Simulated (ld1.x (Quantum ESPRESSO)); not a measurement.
**Pseudopotential generation for Pm: TM, PBEsol**

Aim: build the potential from the settings below, then test how well it stands in for the atom: other configurations, scattering, ghost states and the plane-wave cutoff that it needs.

Method: ld1.x (Quantum ESPRESSO) 7.5, PBEsol, scalar-relativistic.

## (1) The atom and the settings

The settings as typed:

* element: promethium (Pm, Z = 61)
* type: norm-conserving Troullier–Martins (Kleinman–Bylander form)
* frozen core: [Xe]
* valence charge: 7
* reference configuration: 4f5 5d0 6s0 6p0 (charge +2)
* partial waves: 6p (bound, empty): rc 2.95 bohr; 5d (bound, empty): rc 3.50 bohr; 4f (bound): rc 1.70 bohr; 6s (bound, empty): rc 3.50 bohr
* local potential: the s channel
* core correction: Bessel-smoothed model core, default radius (core density twice the valence density)

An earlier all-electron run gives the scale for the radii.

All-electron outer shells of the reference configuration (PBEsol, scalar-relativistic, ld1.x):

```csv
shell,level (eV),outermost node (bohr),outermost maximum (bohr)
5s,-55.08,0.70,1.29
5p,-35.79,0.75,1.46
4f,-15.22,–,0.64
5d,-13.54,0.86,2.04
6s,-13.42,1.71,3.28
6p,-9.57,2.01,4.01
```

## (2) Generating the potential

The input, Pm.in:

```
 &input
   title='Pm', zed=61., rel=1, dft='PBESOL', iswitch=3,
   config='[Xe] 4f5 5d0 6s0 6p0',
   nld=4, rlderiv=3.80, eminld=-3.0, emaxld=5.0, deld=0.02
 /
 &inputp
   pseudotype=2, tm=.true., lloc=0,
   nlcc=.true., new_core_ps=.true.,
   file_pseudopw='Pm.UPF', file_wfcaegen='ae.wfc', file_wfcncgen='nc.wfc', file_beta='beta', file_chi='chi'
 /
4
6P  2  1   0.00   0.00  2.95  2.95  0.0
5D  3  2   0.00   0.00  3.50  3.50  0.0
4F  4  3   5.00   0.00  1.70  1.70  0.0
6S  1  0   0.00   0.00  3.50  3.50  0.0
 &test
   configts(1)='4f5 5d0 6s0 6p0'
 /
```

Command:

```bash
ld1.x < Pm.in > Pm.out
```

The output, Pm.out (without the banner and most projector matrices):

```text
     Program LD1 v.7.5
     --------------------------- All-electron run ----------------------------

     Pm
     scalar relativistic calculation

     atomic number is 61.00
     dft =PBESOL   lsd =0 sic =0 latt =0  beta=0.20 tr2=1.0E-14
     Exchange-correlation= PBESOL
                           (   1   4  10   8   0   0   0)
     mesh =1259 r(mesh) = 100.89962 a.u. xmin = -7.00 dx = 0.01250
     1 Ry =  13.60569312 eV, c = 137.03599908

     n l     nl                  e(Ry)          e(Ha)          e(eV)
     1 0     1S 1( 2.00)     -3308.7633     -1654.3816    -45018.0177
     2 0     2S 1( 2.00)      -538.7873      -269.3937     -7330.5753
     2 1     2P 1( 6.00)      -481.3056      -240.6528     -6548.4957
     3 0     3S 1( 2.00)      -118.2182       -59.1091     -1608.4403
     3 1     3P 1( 6.00)      -100.1720       -50.0860     -1362.9090
     4 0     4S 1( 2.00)       -24.2536       -12.1268      -329.9865
     4 1     4P 1( 6.00)       -18.3321        -9.1660      -249.4209
     3 2     3D 1(10.00)       -75.4294       -37.7147     -1026.2689
     5 0     5S 1( 2.00)        -4.0485        -2.0243       -55.0828
     5 1     5P 1( 6.00)        -2.6305        -1.3153       -35.7901
     4 2     4D 1(10.00)        -9.9719        -4.9859      -135.6741
     4 3     4F 1( 5.00)        -1.1184        -0.5592       -15.2168
     5 2     5D 1( 0.00)        -0.9955        -0.4977       -13.5442
     6 0     6S 1( 0.00)        -0.9866        -0.4933       -13.4230
     6 1     6P 1( 0.00)        -0.7034        -0.3517        -9.5701

     final scf error:  4.9E-15 reached in  33 iterations

     Etot =  -20032.713119 Ry,  -10016.356560 Ha, -272558.947124 eV

     Ekin =   21366.765847 Ry,   10683.382923 Ha,  290709.659140 eV
     Encl =  -48662.301084 Ry,  -24331.150542 Ha, -662084.335212 eV
     Eh   =    7712.308186 Ry,    3856.154093 Ha,  104931.298454 eV
     Exc  =    -449.486068 Ry,    -224.743034 Ha,   -6115.569505 eV

     normalization and overlap integrals

     s(1S/1S) =  1.000000  <r> =   0.0232  <r2> =    0.0007  r(max) =   0.0148
     s(2S/2S) =  1.000000  <r> =   0.0990  <r2> =    0.0116  r(max) =   0.0843
     s(2P/2P) =  1.000000  <r> =   0.0871  <r2> =    0.0093  r(max) =   0.0673
     s(3S/3S) =  1.000000  <r> =   0.2606  <r2> =    0.0776  r(max) =   0.2379
     s(3P/3P) =  1.000000  <r> =   0.2589  <r2> =    0.0777  r(max) =   0.2350
     s(4S/4S) =  1.000000  <r> =   0.5931  <r2> =    0.3970  r(max) =   0.5497
     s(4P/4P) =  1.000000  <r> =   0.6281  <r2> =    0.4487  r(max) =   0.5779
     s(3D/3D) =  1.000000  <r> =   0.2363  <r2> =    0.0657  r(max) =   0.1924
     s(5S/5S) =  1.000000  <r> =   1.4378  <r2> =    2.3243  r(max) =   1.2861
     s(5P/5P) =  1.000000  <r> =   1.6780  <r2> =    3.1900  r(max) =   1.4574
     s(4D/4D) =  1.000000  <r> =   0.6887  <r2> =    0.5507  r(max) =   0.6000
     s(4F/4F) =  1.000000  <r> =   1.0339  <r2> =    1.4468  r(max) =   0.6387
     s(5D/5D) =  1.000000  <r> =   2.5569  <r2> =    7.6082  r(max) =   2.0424
     s(6S/6S) =  1.000000  <r> =   3.6134  <r2> =   14.5829  r(max) =   3.2842
     s(6P/6P) =  1.000000  <r> =   4.4112  <r2> =   21.7656  r(max) =   4.0113

     ------------------------ End of All-electron run ------------------------

     --------------------- Generating NC pseudopotential ---------------------

      Generating local pot.: lloc=0, matching radius rcloc =   3.5000

      Computing core charge for nlcc:

       r > 3.82 : true rho core
      Core charge pseudized with two Bessel functions
      Integrated core pseudo-charge :   1.71

      Wfc   6P  rcut= 2.972  Using Troullier-Martins method

      Wfc   5D  rcut= 3.540  Using Troullier-Martins method

      Wfc   4F  rcut= 1.715  Using Troullier-Martins method

     ------------------- End of pseudopotential generation -------------------

     [... the all-electron block is printed once more ...]


     Computing logarithmic derivative in   3.79201
     Computing logarithmic derivative in   3.79201
     Computing the partial wave expansion
       no projector for channel:   0
     R is outside the sphere for l=    1 j= 0.00
     R is outside the sphere for l=    2 j= 0.00
     R is outside the sphere for l=    3 j= 0.00

     ---------------------- Testing the pseudopotential ----------------------

     Pm
     scalar relativistic calculation

     atomic number is 61.00   valence charge is  7.00
     dft =PBESOL   lsd =0 sic =0 latt =0  beta=0.20 tr2=1.0E-14
     mesh =1259 r(mesh) = 100.89962 xmin = -7.00 dx = 0.01250

     n l     nl             e AE (Ry)        e PS (Ry)    De AE-PS (Ry)
     4 3     4F   1( 5.00)       -1.11842       -1.11842       -0.00000
     3 2     5D   1( 0.00)       -0.99548       -0.99548        0.00000
     1 0     6S   1( 0.00)       -0.98657       -0.98657        0.00000
     2 1     6P   1( 0.00)       -0.70339       -0.70338       -0.00000

     eps = 7.6E-17  iter =  5

     Etot =  -20032.713119 Ry,  -10016.356560 Ha, -272558.947124 eV
     Etotps =   -25.871153 Ry,     -12.935577 Ha,    -351.994972 eV

     Ekin =      96.599617 Ry,      48.299808 Ha,    1314.304739 eV
     Encl =     -31.270885 Ry,     -15.635443 Ha,    -425.462066 eV
     Ehrt =      20.977319 Ry,      10.488660 Ha,     285.410969 eV
     Ecxc =      -7.136055 Ry,      -3.568027 Ha,     -97.090972 eV
     (Ecc =      -0.780506 Ry,      -0.390253 Ha,     -10.619327 eV)
     Epseu=    -105.041149 Ry,     -52.520575 Ha,   -1429.157642 eV

     ---------------------- End of pseudopotential test ----------------------
```

Run time: 2.3 s. Hardware: 1 thread of Intel Xeon 6975P-C, shared host. (Generation and the later configuration tests together.)

All-electron and pseudo partial waves u(r) = r·R(r), from the program's wave files:

| r (bohr) | 6p AE | 6p PS | 5d AE | 5d PS |
| --- | --- | --- | --- | --- |
| 0.175 | -0.1107 | 0.0176 | 0.1752 | 0.0022 |
| 0.350 | 0.0787 | 0.0641 | -0.1459 | 0.0167 |
| 0.525 | 0.1622 | 0.1236 | -0.2902 | 0.0530 |
| 0.700 | 0.0349 | 0.1762 | -0.1807 | 0.1155 |
| 0.875 | -0.1283 | 0.2072 | 0.0226 | 0.2022 |
| 1.050 | -0.2405 | 0.2129 | 0.2247 | 0.3051 |
| 1.225 | -0.2851 | 0.2002 | 0.3909 | 0.4125 |
| 1.400 | -0.2723 | 0.1801 | 0.5142 | 0.5119 |
| 1.575 | -0.2189 | 0.1621 | 0.5978 | 0.5929 |
| 1.750 | -0.1403 | 0.1521 | 0.6483 | 0.6493 |
| 1.925 | -0.0489 | 0.1534 | 0.6727 | 0.6798 |
| 2.100 | 0.0463 | 0.1683 | 0.6770 | 0.6869 |
| 2.275 | 0.1389 | 0.1990 | 0.6662 | 0.6757 |
| 2.450 | 0.2248 | 0.2461 | 0.6446 | 0.6517 |
| 2.625 | 0.3018 | 0.3058 | 0.6157 | 0.6199 |
| 2.800 | 0.3684 | 0.3686 | 0.5820 | 0.5840 |
| 2.975 | 0.4244 | 0.4244 | 0.5458 | 0.5464 |
| 3.150 | 0.4699 | 0.4699 | 0.5084 | 0.5085 |
| 3.325 | 0.5054 | 0.5054 | 0.4708 | 0.4708 |
| 3.500 | 0.5313 | 0.5313 | 0.4339 | 0.4339 |
| 3.675 | 0.5485 | 0.5485 | 0.3980 | 0.3980 |
| 3.850 | 0.5577 | 0.5577 | 0.3635 | 0.3635 |
| 4.025 | 0.5599 | 0.5599 | 0.3306 | 0.3306 |
| 4.200 | 0.5561 | 0.5561 | 0.2997 | 0.2997 |
| 4.375 | 0.5471 | 0.5471 | 0.2706 | 0.2706 |
| 4.550 | 0.5338 | 0.5338 | 0.2436 | 0.2436 |

## (3) Transferability test

The input, Pm.test.in:

```
 &input
   title='Pm', zed=61., rel=1, dft='PBESOL', iswitch=2,
   config='[Xe] 4f5 5d0 6s0 6p0'
 /
 &test
   file_pseudo='Pm.UPF', nconf=8,
   configts(1)='4f5 5d0 6s0 6p0',
   configts(2)='4f5 5d0 6s2 6p0',
   configts(3)='4f5 5d0 6s1 6p0',
   configts(4)='4f4 5d0 6s0 6p0',
   configts(5)='4f5 5d1 6s1 6p0',
   configts(6)='4f5 5d0 6s1 6p1',
   configts(7)='4f5 5d0 6s0 6p1',
   configts(8)='4f5 5d0 6s1.5 6p0'
 /
```

Command:

```bash
ld1.x < Pm.test.in > Pm.test.out
```

Pm.test.out, the pseudopotential blocks, each with the warnings that came before it:

```text
     ---------------------- Testing the pseudopotential ----------------------

     Pm
     scalar relativistic calculation

     atomic number is 61.00   valence charge is  7.00
     dft =PBESOL   lsd =0 sic =0 latt =0  beta=0.20 tr2=1.0E-14
     mesh =1259 r(mesh) = 100.89962 xmin = -7.00 dx = 0.01250

     n l     nl             e AE (Ry)        e PS (Ry)    De AE-PS (Ry)
     4 3     4F   1( 5.00)       -1.11842       -1.11842       -0.00000
     3 2     5D   1( 0.00)       -0.99548       -0.99548        0.00000
     1 0     6S   1( 0.00)       -0.98657       -0.98657        0.00000
     2 1     6P   1( 0.00)       -0.70339       -0.70338       -0.00000

     eps = 2.5E-16  iter =  4

     Etot =  -20032.713119 Ry,  -10016.356560 Ha, -272558.947124 eV
     Etotps =   -25.871153 Ry,     -12.935577 Ha,    -351.994973 eV

     Ekin =      96.599617 Ry,      48.299808 Ha,    1314.304738 eV
     Encl =     -31.270885 Ry,     -15.635443 Ha,    -425.462066 eV
     Ehrt =      20.977319 Ry,      10.488660 Ha,     285.410968 eV
     Ecxc =      -7.136055 Ry,      -3.568027 Ha,     -97.090972 eV
     (Ecc =      -0.780506 Ry,      -0.390253 Ha,     -10.619327 eV)
     Epseu=    -105.041149 Ry,     -52.520575 Ha,   -1429.157641 eV

     ---------------------- End of pseudopotential test ----------------------

     Warning: n=4, l=3 expected 0 nodes, found 1
     ---------------------- Testing the pseudopotential ----------------------

     Pm
     [...]
     n l     nl             e AE (Ry)        e PS (Ry)    De AE-PS (Ry)
     4 3     4F   1( 5.00)       -0.16088       -0.15711       -0.00378
     3 2     5D   1( 0.00)       -0.13369       -0.13306       -0.00063
     1 0     6S   1( 2.00)       -0.26167       -0.26488        0.00321
     2 1     6P   1( 0.00)       -0.08849       -0.08998        0.00149

     eps = 1.4E-15  iter = 12

     Etot =  -20033.942866 Ry,  -10016.971433 Ha, -272575.678672 eV
     Etotps =   -27.110002 Ry,     -13.555001 Ha,    -368.850367 eV
     dEtot_ae =      -1.229746 Ry
     dEtot_ps =      -1.238849 Ry,   Delta E=       0.009103 Ry

     [...]
     ---------------------- End of pseudopotential test ----------------------

     ---------------------- Testing the pseudopotential ----------------------

     Pm
     [...]
     n l     nl             e AE (Ry)        e PS (Ry)    De AE-PS (Ry)
     4 3     4F   1( 5.00)       -0.60282       -0.59898       -0.00384
     3 2     5D   1( 0.00)       -0.53494       -0.53645        0.00151
     1 0     6S   1( 1.00)       -0.61061       -0.61618        0.00557  !
     2 1     6P   1( 0.00)       -0.38535       -0.38843        0.00308

     eps = 9.4E-15  iter = 12

     Etot =  -20033.509903 Ry,  -10016.754951 Ha, -272569.787911 eV
     Etotps =   -26.672381 Ry,     -13.336191 Ha,    -362.896235 eV
     dEtot_ae =      -0.796783 Ry
     dEtot_ps =      -0.801228 Ry,   Delta E=       0.004445 Ry

     [...]
     ---------------------- End of pseudopotential test ----------------------

     ---------------------- Testing the pseudopotential ----------------------

     Pm
     [...]
     n l     nl             e AE (Ry)        e PS (Ry)    De AE-PS (Ry)
     4 3     4F   1( 4.00)       -2.33017       -2.57183        0.24167  !
     3 2     5D   1( 0.00)       -1.78275       -1.84949        0.06674  !
     1 0     6S   1( 0.00)       -1.57768       -1.59908        0.02140  !
     2 1     6P   1( 0.00)       -1.21223       -1.25520        0.04296  !

     eps = 4.0E-16  iter =  7

     Etot =  -20031.005277 Ry,  -10015.502639 Ha, -272535.710750 eV
     Etotps =   -24.044437 Ry,     -12.022219 Ha,    -327.141234 eV
     dEtot_ae =       1.707842 Ry
     dEtot_ps =       1.826716 Ry,   Delta E=      -0.118874 Ry

     [...]
     ---------------------- End of pseudopotential test ----------------------

     ---------------------- Testing the pseudopotential ----------------------

     Pm
     [...]
     n l     nl             e AE (Ry)        e PS (Ry)    De AE-PS (Ry)
     4 3     4F   1( 5.00)       -0.08307       -0.05916       -0.02391  !
     3 2     5D   1( 1.00)       -0.08883       -0.08894        0.00011
     1 0     6S   1( 1.00)       -0.23271       -0.23685        0.00414
     2 1     6P   1( 0.00)       -0.07536       -0.07757        0.00221

     eps = 3.9E-16  iter = 16

     Etot =  -20033.806097 Ry,  -10016.903048 Ha, -272573.817835 eV
     Etotps =   -26.969182 Ry,     -13.484591 Ha,    -366.934420 eV
     dEtot_ae =      -1.092977 Ry
     dEtot_ps =      -1.098029 Ry,   Delta E=       0.005052 Ry

     [...]
     ---------------------- End of pseudopotential test ----------------------

     ---------------------- Testing the pseudopotential ----------------------

     Pm
     [...]
     n l     nl             e AE (Ry)        e PS (Ry)    De AE-PS (Ry)
     4 3     4F   1( 5.00)       -0.25162       -0.24456       -0.00706  !
     3 2     5D   1( 0.00)       -0.20251       -0.20217       -0.00033
     1 0     6S   1( 1.00)       -0.31148       -0.31532        0.00384
     2 1     6P   1( 1.00)       -0.13092       -0.13235        0.00142

     eps = 8.5E-15  iter = 11

     Etot =  -20033.766071 Ry,  -10016.883036 Ha, -272573.273264 eV
     Etotps =   -26.931036 Ry,     -13.465518 Ha,    -366.415408 eV
     dEtot_ae =      -1.052952 Ry
     dEtot_ps =      -1.059882 Ry,   Delta E=       0.006931 Ry

     [...]
     ---------------------- End of pseudopotential test ----------------------

     ---------------------- Testing the pseudopotential ----------------------

     Pm
     [...]
     n l     nl             e AE (Ry)        e PS (Ry)    De AE-PS (Ry)
     4 3     4F   1( 5.00)       -0.68911       -0.68177       -0.00735  !
     3 2     5D   1( 0.00)       -0.59995       -0.60097        0.00102
     1 0     6S   1( 0.00)       -0.65690       -0.66175        0.00485
     2 1     6P   1( 1.00)       -0.43357       -0.43631        0.00274

     eps = 8.1E-15  iter = 11

     Etot =  -20033.285765 Ry,  -10016.642882 Ha, -272566.738362 eV
     Etotps =   -26.445738 Ry,     -13.222869 Ha,    -359.812601 eV
     dEtot_ae =      -0.572645 Ry
     dEtot_ps =      -0.574585 Ry,   Delta E=       0.001940 Ry

     [...]
     ---------------------- End of pseudopotential test ----------------------

     ---------------------- Testing the pseudopotential ----------------------

     Pm
     [...]
     n l     nl             e AE (Ry)        e PS (Ry)    De AE-PS (Ry)
     4 3     4F   1( 5.00)       -0.37154       -0.36743       -0.00411
     3 2     5D   1( 0.00)       -0.32569       -0.32610        0.00041
     1 0     6S   1( 1.50)       -0.43165       -0.43616        0.00451
     2 1     6P   1( 0.00)       -0.23193       -0.23435        0.00242

     eps = 4.8E-15  iter = 11

     Etot =  -20033.770086 Ry,  -10016.885043 Ha, -272573.327891 eV
     Etotps =   -26.935214 Ry,     -13.467607 Ha,    -366.472260 eV
     dEtot_ae =      -1.056967 Ry
     dEtot_ps =      -1.064061 Ry,   Delta E=       0.007094 Ry

     [...]
     ---------------------- End of pseudopotential test ----------------------
```

Excitation and ionisation energies from 4f5 5d0 6s0 6p0, with the error of the potential. A star marks tests that logged a warning.

| valence configuration | charge | ΔE all-electron (eV) | error AE − PS (meV) |
| --- | --- | --- | --- |
| 4f5 5d0 6s2 6p0 * | 0 | -16.732 | +124 |
| 4f5 5d0 6s1 6p0 | +1 | -10.841 | +60 |
| 4f4 5d0 6s0 6p0 | +3 | 23.236 | -1617 |
| 4f5 5d1 6s1 6p0 | 0 | -14.871 | +69 |
| 4f5 5d0 6s1 6p1 | 0 | -14.326 | +94 |
| 4f5 5d0 6s0 6p1 | +1 | -7.791 | +26 |
| 4f5 5d0 6s1.5 6p0 | +0.5 | -14.381 | +97 |

## (4) Logarithmic derivatives

Taken from the files of the generation run. The phase is arctan(r·u′/u) with u = r·R, unwrapped, with energies in Ry. A pole is an energy at which the radial function vanishes at the test radius. The pseudo phase is shifted by a multiple of π to meet the all-electron one at the reference energy. Levels narrower than the energy grid can be missing from the poles. The last column is the largest difference on the grid between −1 and +1 Ry.

| channel | radius (bohr) | reference (Ry) | poles AE | poles PS | window around the reference with phases within 0.05 rad (Ry) | largest difference near zero (rad) |
| --- | --- | --- | --- | --- | --- | --- |
| s | 3.79 | -0.99 | -0.04, 4.46 | -0.10, 2.56 | below 0.5 | 0.120 |
| p | 3.79 | -0.70 | -2.60, 0.78 | 0.54, 4.68 | -2.4 to 0.7 | 0.059 |
| d | 3.79 | -1.00 | -0.76, 2.32 | -0.75, 3.27 | below -0.1 | 0.891 |
| f | 3.79 | -1.12 | -1.10, 1.17, 4.62 | -1.10, 2.35 | below -0.6 | 1.145 |

Phases (rad) along the scan:

```
E (Ry)    f AE    f PS    d AE    d PS
 -3.00   1.408   1.409   1.388   1.389
 -2.52   1.391   1.392   1.361   1.363
 -2.04   1.366   1.369   1.315   1.317
 -1.56   1.326   1.333   1.198   1.204
 -1.08  -1.738  -1.727  -0.450  -0.443
 -0.60  -1.971  -1.921  -1.667  -1.657
 -0.12  -2.467  -2.143  -1.870  -1.827
  0.36  -4.204  -3.060  -2.360  -2.088
  0.84  -4.612  -4.248  -4.077  -3.186
  1.32  -4.749  -4.533  -4.513  -4.282
  1.80  -4.863  -4.642  -4.639  -4.522
  2.28  -5.097  -4.705  -4.707  -4.617
  2.76  -6.722  -4.753  -4.760  -4.672
  3.24  -7.599  -4.800  -4.817  -4.710
  3.72  -7.747  -4.861  -4.906  -4.743
  4.20  -7.814  -4.974  -5.156  -4.775
  4.68  -7.859  -5.357  -6.813  -4.813
```

## (5) Cutoff and ghost test in a Bessel basis

A separate test, outside the generator: the pseudo-atom's Hamiltonian at the reference potential is diagonalised in spherical Bessel functions j_l(qr) that vanish at 20 bohr, with q² up to the cutoff.

All-electron valence levels (Ry): 6p -0.7034, 5d -0.9955, 4f -1.1184, 6s -0.9866. The lowest levels of each channel (Ry) by cutoff; the last column sums, over occupied levels, occupation times the distance from the level at 400 Ry. A positive value at high cutoff is not a bound level.

```
cutoff (Ry)     p #1     p #2     d #1     f #1     s #1  Σ f·Δε (mRy)
          8  -1.6412  -0.5239  -0.9593  -0.2829  -0.9859        4177.6
         21  -4.8174  -0.6998  -0.9954  -0.2830  -0.9866        4176.9
         45  -5.0497  -0.7033  -0.9955  -0.2840  -0.9866        4171.8
         80  -5.0535  -0.7034  -0.9955  -0.8187  -0.9866        1498.4
        140  -5.0540  -0.7034  -0.9955  -1.1177  -0.9866           3.4
        200  -5.0540  -0.7034  -0.9955  -1.1183  -0.9866           0.7
        260  -5.0541  -0.7034  -0.9955  -1.1184  -0.9866           0.0
        400  -5.0541  -0.7034  -0.9955  -1.1184  -0.9866           0.0
```

The sum stays within 10 mRy from 140 Ry and within 1 mRy from 200 Ry. The sum leaves out empty levels, which can need more. Ghost test: ghost state, bound below the all-electron valence or empty levels of the same l: p at -68.8 eV.

## (6) Results

```
                                                quantity                           value
               cutoffs for 10 and 1 mRy, occupied levels               140 Ry and 200 Ry
                                            bound ghosts                  p at -68.76 eV
                            largest test error (AE − PS)  -1617 meV, for 4f4 5d0 6s0 6p0
largest phase difference near zero energy, channels read                       1.145 rad
```

In words: A bound ghost (p) makes it unfit for use: electrons can fall into a state that the atom doesn't have. By total energies transferability is poor: the largest error is 1617 meV on 23.2 eV, for 4f4 5d0 6s0 6p0. The potential is very hard: the looser tolerance needs 140 Ry. Of the channels read, f scatters worst near zero energy, by up to 1.14 rad. These are tests on the free atom; a crystal test is still owed.
